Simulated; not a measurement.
# CdAg2: properties of a relaxed candidate, part 3 of 4

Aim: for this structure of CdAg2, compute bands, density of states and charges, tighten the relaxation, compute its phonons and repeat the electronic structure at other levels of theory.

DFT PBE, scalar-relativistic, plane waves, PAW. The steps go on from the part before.

### 5 The same geometry with r2SCAN

input.yaml reads:

```yaml
crystal:
  lattice:
    - [0.0, 3.9307167436, 3.9307167436]
    - [3.9307167436, 0.0, 3.9307167436]
    - [3.9307167436, 3.9307167436, 0.0]
  atoms:
    - { symbol: Cd, position: [0.0, 0.0, 0.0] }
    - { symbol: Cd, position: [0.25, 0.25, 0.25] }
    - { symbol: Ag, position: [0.625, 0.625, 0.625] }
    - { symbol: Ag, position: [0.125, 0.625, 0.625] }
    - { symbol: Ag, position: [0.625, 0.625, 0.125] }
    - { symbol: Ag, position: [0.625, 0.125, 0.625] }
basis:
  ecutwfc: 500
kpoints:
  mp_grid: { grid: [8, 8, 8] }
  band_path:
    path:
      - [[0.0, 0.0, 0.0], [0.5, 0.0, 0.5], [0.625, 0.25, 0.625]]
      - [[0.375, 0.375, 0.75], [0.0, 0.0, 0.0], [0.5, 0.5, 0.5], [0.5, 0.25, 0.75], [0.5, 0.0, 0.5]]
    npoints: 14
hamiltonian:
  xc: r2scan
scf:
  occupations: { method: gaussian, width: 0.1 }
  n_extra_bands: 15
output:
  forces: true
  stress: true
  eigenvalues: true
  populations: true
  dos: { projected: true, de: 0.02, nscf_kmesh: { grid: [10, 10, 10] } }
  bader: true
  write_density: true
  write_potential: true
  elf: true
  volumetric_format: npy
```

The run is started by

```console
$ dft run input.yaml --threads 1 --pin off --max-ram 2048MiB --backend cpu --events-out ev --progress --plain --runs-dir out
```

The program printed:

```text
Warning: RAYON_NUM_THREADS=1 ignored (pool sized by the plan → 1); use --threads N
scf.n_extra_bands = 15 over 58 filled bands (N_el = 116.0): the run solves 73 bands
Engine: dft, aarch64-unknown-linux-gnu
Pseudopotentials: kind: paw
Pseudopotential: Cd, paw, valence charge 20, recommended cutoff 500 eV (meta_gga), Cd.paw
Pseudopotential: Ag, paw, valence charge 19, recommended cutoff 500 eV (meta_gga), Ag.paw
Functional definition: r2SCAN
  parameter k0 = 0.174
  parameter k1 = 0.065
  parameter a1 = 4.9479
  exchange = r2scan_x(k0 = k0, k1 = k1, a1 = a1)
  correlation = r2scan_c
Crystal: 6 atoms, lattice volume = 121.463 Å³
Basis set: ecut = 500 eV, 3119 PW (Γ), exchange–correlation on 180×180×180 points (64 copies of the dense FFT grid, shifted against one another)
Bands: 73, of which v1, the nominal top of the filled ones, is band 58 counted from 1 (57 counted from 0)
Symmetry: 48 space group operations
Space group: Fd-3m (ITA 227), of the structure as read, at distance tolerance 5.0e-5 Å
k-points: 29 of 512
Non-local potential: Cd, projectors of the file, l = 0: 3, l = 1: 2, l = 2: 2, l = 3: 1
Non-local potential: Ag, projectors of the file, l = 0: 3, l = 1: 2, l = 2: 2, l = 3: 1
PAW form: soft (Blöchl's): semilocal exchange-correlation on the pseudo side does not see the compensation charge
PAW frozen core: Cd, regenerated for the run's functional (the file was generated under x = pbe(κ = 0.804, μ = 0.2195149727645171), c = pbe(β = 0.06672455060314922))
PAW frozen core: Ag, regenerated for the run's functional (the file was generated under x = pbe(κ = 0.804, μ = 0.2195149727645171), c = pbe(β = 0.06672455060314922))
PAW one-centre angular grid: Cd, 590 points (default); XC on 160 Gauss nodes
PAW one-centre angular grid: Ag, 590 points (default); XC on 160 Gauss nodes
Initial density: superposition of atomic densities (neutral atoms: chi_scale 0, normalization atom), corrected by the library's trained network
Initial wavefunctions: pseudopotential atomic-orbital guess
Functional: x = r2scan, c = r2scan; τ floored in thin density (d = 2e-4 eV/Å³)
SCF iter   1: F=—  HF=-46951.849396 eV  |F-HF|=—  |Δ(HF+E_count)|=         —  Δρ=9.54e-3  dr2=1.36e-1  dr2_τ=1.77e-2  ethr=1.77e-3  ⟨swp⟩=5.2  Hψ=6822  notcnv=0  defer=83
preconditioner: auto → Kerker (q_TF=auto, 2.707 Å⁻¹)  [metal: Δε(μ)=0.052 eV  Ē_g=12.752 eV  σ=0.100 eV  W_gap=0.27  n_scr=50 (ndim 8)  ℏωp=27.8 eV  f_vac=0.000  D(μ)=2.22/eV (n_scr^D=14)]
SCF iter   2: F=—  HF=-46951.822914 eV  |F-HF|=—  |Δ(HF+E_count)|=   2.65e-2  Δρ=4.78e-3  dr2=3.05e-2  dr2_τ=2.31e-3  ethr=1.18e-4  ⟨swp⟩=1.0  Hψ=2436  notcnv=0  defer=144
SCF iter   3: F=—  HF=-46951.820331 eV  |F-HF|=—  |Δ(HF+E_count)|=   2.58e-3  Δρ=1.66e-3  dr2=6.08e-3  dr2_τ=1.45e-4  ethr=2.63e-5  ⟨swp⟩=1.8  Hψ=1944  notcnv=0  defer=144
SCF iter   4: F=—  HF=-46951.820019 eV  |F-HF|=—  |Δ(HF+E_count)|=   3.12e-4  Δρ=5.78e-4  dr2=5.14e-4  dr2_τ=2.47e-5  ethr=5.24e-6  ⟨swp⟩=2.0  Hψ=2487  notcnv=0  defer=144
SCF iter   5: F=—  HF=-46951.820199 eV  |F-HF|=—  |Δ(HF+E_count)|=   1.80e-4  Δρ=1.67e-4  dr2=5.20e-5  dr2_τ=2.24e-6  ethr=4.43e-7  ⟨swp⟩=2.0  Hψ=2857  notcnv=0  defer=144
SCF iter   6: F=—  HF=-46951.820322 eV  |F-HF|=—  |Δ(HF+E_count)|=   1.24e-4  Δρ=4.41e-5  dr2=3.20e-6  dr2_τ=9.44e-8  ethr=4.48e-8  ⟨swp⟩=2.0  Hψ=2804  notcnv=0  defer=144
SCF iter   7: F=—  HF=-46951.820324 eV  |F-HF|=—  |Δ(HF+E_count)|=   1.53e-6  Δρ=2.12e-5  dr2=4.84e-7  dr2_τ=3.37e-8  ethr=2.76e-9  ⟨swp⟩=2.0  Hψ=3384  notcnv=0  defer=144
SCF iter   8: F=-46951.820324 eV  HF=-46951.820324 eV  |F-HF|=6.02e-8  |Δ(HF+E_count)|=   2.83e-7  Δρ=6.27e-6  dr2=4.46e-8  dr2_τ=1.36e-9  ethr=8.62e-11  ⟨swp⟩=14.3  Hψ=15502  notcnv=0
SCF 1 converged in 8 iterations: F = -46951.820324 eV  dr2 = 4.46e-8
NSCF: frozen V_eff on 86 k-points
NSCF: frozen V_eff on 47 k-points
SCF converged after 8 iterations
Free energy (F): -46951.820324 eV
Harris-Foulkes:  -46951.820324 eV  (|F-HF|=6.02e-8)
Internal energy: -46951.808894 eV  (E = F + TS)
E sigma→0 (E₀):  -46951.814609 eV
Entropy (-TS):   -0.011430 eV (-1.905 meV/atom)
Fermi energy:    14.592454 eV
--- Per-component energies (eV) ---
  E_band       = -2049.426346
  E_kinetic    = 3120.839513
  E_local      = -15793.502429  (includes V_loc(G=0)·N_el)
  E_nonlocal   = 391.108191
  E_hartree    = 7246.533976
  E_xc         = -1049.256567
  E_vxc        = -1542.683669  (∫ρ·V_xc dr)
  E_paw        = -23899.865285  (= ΣΔE_a)
  E_vpaw       = -2829.288857  (= ΣTr[D̂ρ^β])
  E_aug_tail   = 0.000230  (compensation charges beyond the density's cutoff)
  E_vtau       = 111.022106  (kinetic-family band-sum trace: ∫τ·v_τ [+ j·A + Jᵃ·Aᵃ] dr)
  E_ewald      = -16964.499739
  E_core_change = -3.166784  (= ΣΔE_core)
  E_smearing   = -0.011430  (= −TS)
  E_closure    = -0.000000  (closes the sum)
  Σ components = -46951.820324   (vs F -46951.820324, Δ=0.00e0)
--- Forces (eV/Å), atoms counted from 1 ---
  atom   1  Cd     0.00000000    -0.00000000    -0.00000000
  atom   2  Cd     0.00000000     0.00000000    -0.00000000
  atom   3  Ag     0.00000000     0.00000000     0.00000000
  atom   4  Ag     0.00000000    -0.00000000    -0.00000000
  atom   5  Ag     0.00000000    -0.00000000     0.00000000
  atom   6  Ag     0.00000000    -0.00000000     0.00000000
  max |Σ_I F_I| component: 8.10e-18 eV/Å
--- Stress (GPa, compression-positive) ---
       -2.639181       0.000000      -0.000000
        0.000000      -2.639181      -0.000000
        0.000000       0.000000      -2.639181
  P = ⅓ Tr σ = -2.6392 GPa (-26.392 kbar)
--- Band table (eV; the first three rows and the last of 29) ---
  k-point 0: bands = ["-91.1194", "-91.1190", "-80.0830", "-80.0619", "-80.0619", "-80.0619", "-51.2616", "-51.2616", "-51.2616", "-51.2583", "-51.2583", "-51.2583", "-42.8438", "-42.7367", "-42.7367", "-42.7367", "-42.7048", "-42.7048", "-42.6297", "-42.6297", "-42.6297", "-42.6083", "-42.6083", "-42.6083", "5.3497", "5.3497", "5.3497", "5.3675", "5.3675", "5.6225", "5.6225", "5.6225", "5.6485", "5.6485", "6.6761", "7.5327", "8.4271", "8.4271", "8.4271", "8.8610", "8.8610", "9.0564", "9.0564", "9.0564", "10.5072", "10.5072", "10.5072", "10.6657", "10.6657", "10.7424", "10.7424", "10.7424", "11.6838", "11.6838", "11.6838", "14.3581", "15.3893", "15.3893", "15.3893", "16.6030", "17.0806", "17.6759", "17.6759", "17.6759", "18.8816", "18.8816", "20.3279", "20.3279", "20.3279", "26.8995", "26.8995", "26.8995", "27.4598"]
  k-point 1: bands = ["-91.1194", "-91.1189", "-80.0824", "-80.0625", "-80.0619", "-80.0619", "-51.2617", "-51.2617", "-51.2616", "-51.2583", "-51.2582", "-51.2582", "-42.8384", "-42.7352", "-42.7343", "-42.7343", "-42.7035", "-42.7035", "-42.6323", "-42.6323", "-42.6297", "-42.6153", "-42.6093", "-42.6093", "5.3266", "5.3266", "5.3596", "5.3942", "5.3942", "5.6038", "5.6071", "5.6071", "5.6590", "5.6590", "6.8051", "7.6067", "8.4425", "8.4858", "8.4858", "8.8899", "8.8899", "9.0450", "9.1123", "9.1123", "10.4713", "10.4713", "10.5038", "10.6140", "10.6238", "10.6238", "10.7378", "10.7378", "11.5263", "11.5263", "11.6838", "13.8537", "14.6858", "15.3932", "15.3932", "16.7117", "17.1113", "17.5927", "17.5927", "18.6809", "18.6809", "18.8141", "21.0059", "21.1315", "21.1315", "26.0503", "26.4006", "26.4006", "27.3742"]
  k-point 2: bands = ["-91.1193", "-91.1190", "-80.0808", "-80.0641", "-80.0619", "-80.0619", "-51.2617", "-51.2617", "-51.2614", "-51.2585", "-51.2582", "-51.2582", "-42.8246", "-42.7297", "-42.7289", "-42.7289", "-42.6986", "-42.6986", "-42.6409", "-42.6409", "-42.6350", "-42.6297", "-42.6112", "-42.6112", "5.3147", "5.3147", "5.3665", "5.4114", "5.4114", "5.5760", "5.5915", "5.5915", "5.6652", "5.6652", "7.1685", "7.8198", "8.4951", "8.6236", "8.6236", "8.9857", "8.9857", "9.0191", "9.2912", "9.2912", "10.2755", "10.3103", "10.3103", "10.4957", "10.5534", "10.5534", "10.7274", "10.7274", "11.1498", "11.1498", "11.6837", "12.3170", "14.6124", "15.3263", "15.3263", "16.1260", "17.2187", "17.2187", "17.8870", "19.1331", "19.1331", "20.8332", "22.5647", "22.5994", "22.5994", "24.3332", "24.8643", "24.8643", "27.9479"]
  k-point 28: bands = ["-91.1192", "-91.1192", "-80.0724", "-80.0724", "-80.0619", "-80.0619", "-51.2620", "-51.2620", "-51.2599", "-51.2599", "-51.2579", "-51.2579", "-42.7574", "-42.7574", "-42.7060", "-42.7060", "-42.6789", "-42.6789", "-42.6754", "-42.6754", "-42.6443", "-42.6443", "-42.6278", "-42.6278", "5.2814", "5.2814", "5.4265", "5.4265", "5.4728", "5.4728", "5.5270", "5.5270", "5.7204", "5.7204", "8.6359", "8.6359", "8.8273", "8.8273", "9.0540", "9.0540", "9.4068", "9.4068", "9.6284", "9.6284", "9.7474", "9.7474", "10.1352", "10.1352", "10.1440", "10.1440", "10.3742", "10.3742", "10.7369", "10.7369", "11.4855", "11.4855", "11.7694", "11.7694", "16.8033", "16.8033", "17.4538", "17.4538", "22.1417", "22.1417", "22.4081", "22.4081", "22.5304", "22.5304", "23.0569", "23.0569", "26.0598", "26.0598", "27.0456"]
--- Löwdin populations: 6 sites ---
  site symbol       q [e]
     0     Cd     19.3775
     1     Cd     19.3775
     2     Ag     19.0383
     3     Ag     19.0383
     4     Ag     19.0383
     5     Ag     19.0383
  spilling = 0.009414 (of n_electrons = 116.000000)
--- Bader charges: 6 sites ---
  site symbol  charge [e]  shift [e]
     0     Cd      0.2952     0.0000
     1     Cd      0.2952     0.0000
     2     Ag     -0.1476     0.0000
     3     Ag     -0.1476     0.0000
     4     Ag     -0.1476     0.0000
     5     Ag     -0.1476     0.0000
  estimated error of the sums over rays = 2.2e-4 e
```

Run time: 1.8 min. Hardware: 1 thread of Arm Neoverse V1, shared host; peak memory 1 GiB.

By site:

| atom | Löwdin electrons | Bader charge (e) | Bader volume (Å³) |
| --- | --- | --- | --- |
| Cd1 | 19.38 | +0.30 | 21.9 |
| Cd2 | 19.38 | +0.30 | 21.9 |
| Ag3 | 19.04 | -0.15 | 19.4 |
| Ag4 | 19.04 | -0.15 | 19.4 |
| Ag5 | 19.04 | -0.15 | 19.4 |
| Ag6 | 19.04 | -0.15 | 19.4 |

The Löwdin counts miss 1.09 of the 116 electrons, which the atomic orbitals do not span, so they are no charges.

bands.tsv at the labelled points (eV, zero at the Fermi level; the bands nearest the Fermi level):

| point | band 55 | band 56 | band 57 | band 58 | band 59 | band 60 | band 61 | band 62 |
| --- | --- | --- | --- | --- | --- | --- | --- | --- |
| Γ | -2.91 | -0.23 | 0.80 | 0.80 | 0.80 | 2.01 | 2.49 | 3.08 |
| X | -3.94 | -3.94 | -1.09 | -1.09 | -0.70 | -0.70 | 6.39 | 6.39 |
| U | -3.59 | -3.47 | -3.01 | -0.83 | -0.43 | 2.21 | 4.45 | 4.66 |
| K | -3.59 | -3.47 | -3.01 | -0.83 | -0.43 | 2.21 | 4.45 | 4.66 |
| Γ | -2.91 | -0.23 | 0.80 | 0.80 | 0.80 | 2.01 | 2.49 | 3.08 |
| L | -3.86 | -2.91 | 0.03 | 0.50 | 0.50 | 0.98 | 2.28 | 2.28 |
| W | -3.11 | -3.11 | -2.82 | -2.82 | 2.21 | 2.21 | 2.86 | 2.86 |
| X | -3.94 | -3.94 | -1.09 | -1.09 | -0.70 | -0.70 | 6.39 | 6.39 |

States per cell in windows of 1 eV, from dos.tsv and pdos.tsv (zero at the Fermi level):

```
from  to  total  Cd 5s  Ag 5s  Ag 4d
  -8  -7   0.56   0.09   0.30   0.15
  -7  -6   4.25   0.40   0.66   3.13
  -6  -5  14.37   0.64   0.52  12.98
  -5  -4  16.18   0.11   0.64  15.22
  -4  -3   7.57   0.15   0.56   6.76
  -3  -2   1.65   0.34   0.54   0.66
  -2  -1   1.75   0.56   0.63   0.30
  -1   0   1.67   0.45   0.55   0.16
   0   1   2.12   0.19   0.47   0.13
   1   2   1.27   0.30   0.25   0.05
   2   3   1.79   0.25   0.41   0.06
   3   4   1.94   0.20   0.46   0.05
   4   5   2.50   0.13   0.60   0.05
   5   6   2.32   0.05   0.32   0.03
```

Below -8 eV lie 68 or so more states.

Axes a, b and c in the maps are those of this run's conventional cell (a, b, c = 7.861, 7.861, 7.861 Å).

Density in a lattice plane of the grid's cell (edges 7.86 and 7.86 Å, at 0.125 of the third edge), which holds Ag.

Ten even steps from '0' (0.08 e/Å³) to '9' (18.34 e/Å³):
```
000000002320000000000000
000000026962000000000000
000000026962000000000000
000000002320000000000000
000000000000000000000000
002320000000000000000000
026962000000000000000000
026962000000000000000000
002320000000000000000000
000000000000000000000000
000000000000000000002320
000000000000000000026962
000000000000000000026962
000000000000000000002320
000000000000000000000000
000000000000002320000000
000000000000026962000000
000000000000026962000000
000000000000002320000000
000000000000000000000000
```
Columns run along the first of these edges and rows up along the second, over one cell in 24 and 20 even steps from the bottom left corner. Atoms in the plane (fractional): Ag at (0.12, 0.62), Ag at (0.62, 0.12), Ag at (0.38, 0.87), Ag at (0.87, 0.38).

ELF in the same plane.

Ten even steps from ' ' (0.16) to '@' (0.81):
```
              --++**++::                        
            ..++%%@@%%++..                      
            ..++%%@@%%++..                      
              ::++**++--                        
    ......      ......              ..          
  --++**++::                                    
..++%%@@%%++..                                  
..++%%@@%%++..                                  
  ::++**++--                                    
    ......              ..              ......  
                                      --++**++::
..                                  ..++%%@@%%++
..                                  ..++%%@@%%++
                                      ::++**++--
            ..              ......      ......  
                          --++**++::            
                        ..++%%@@%%++..          
                        ..++%%@@%%++..          
                          ::++**++--            
..              ......      ......              
```
Columns run along the first of these edges and rows up along the second, over one cell in 24 and 20 even steps from the bottom left corner. Atoms in the plane (fractional): Ag at (0.12, 0.62), Ag at (0.62, 0.12), Ag at (0.38, 0.87), Ag at (0.87, 0.38).

Both are smooth fields of the valence electrons: close to the nuclei they are not physical.

(Part 3 of 4 ends here.)
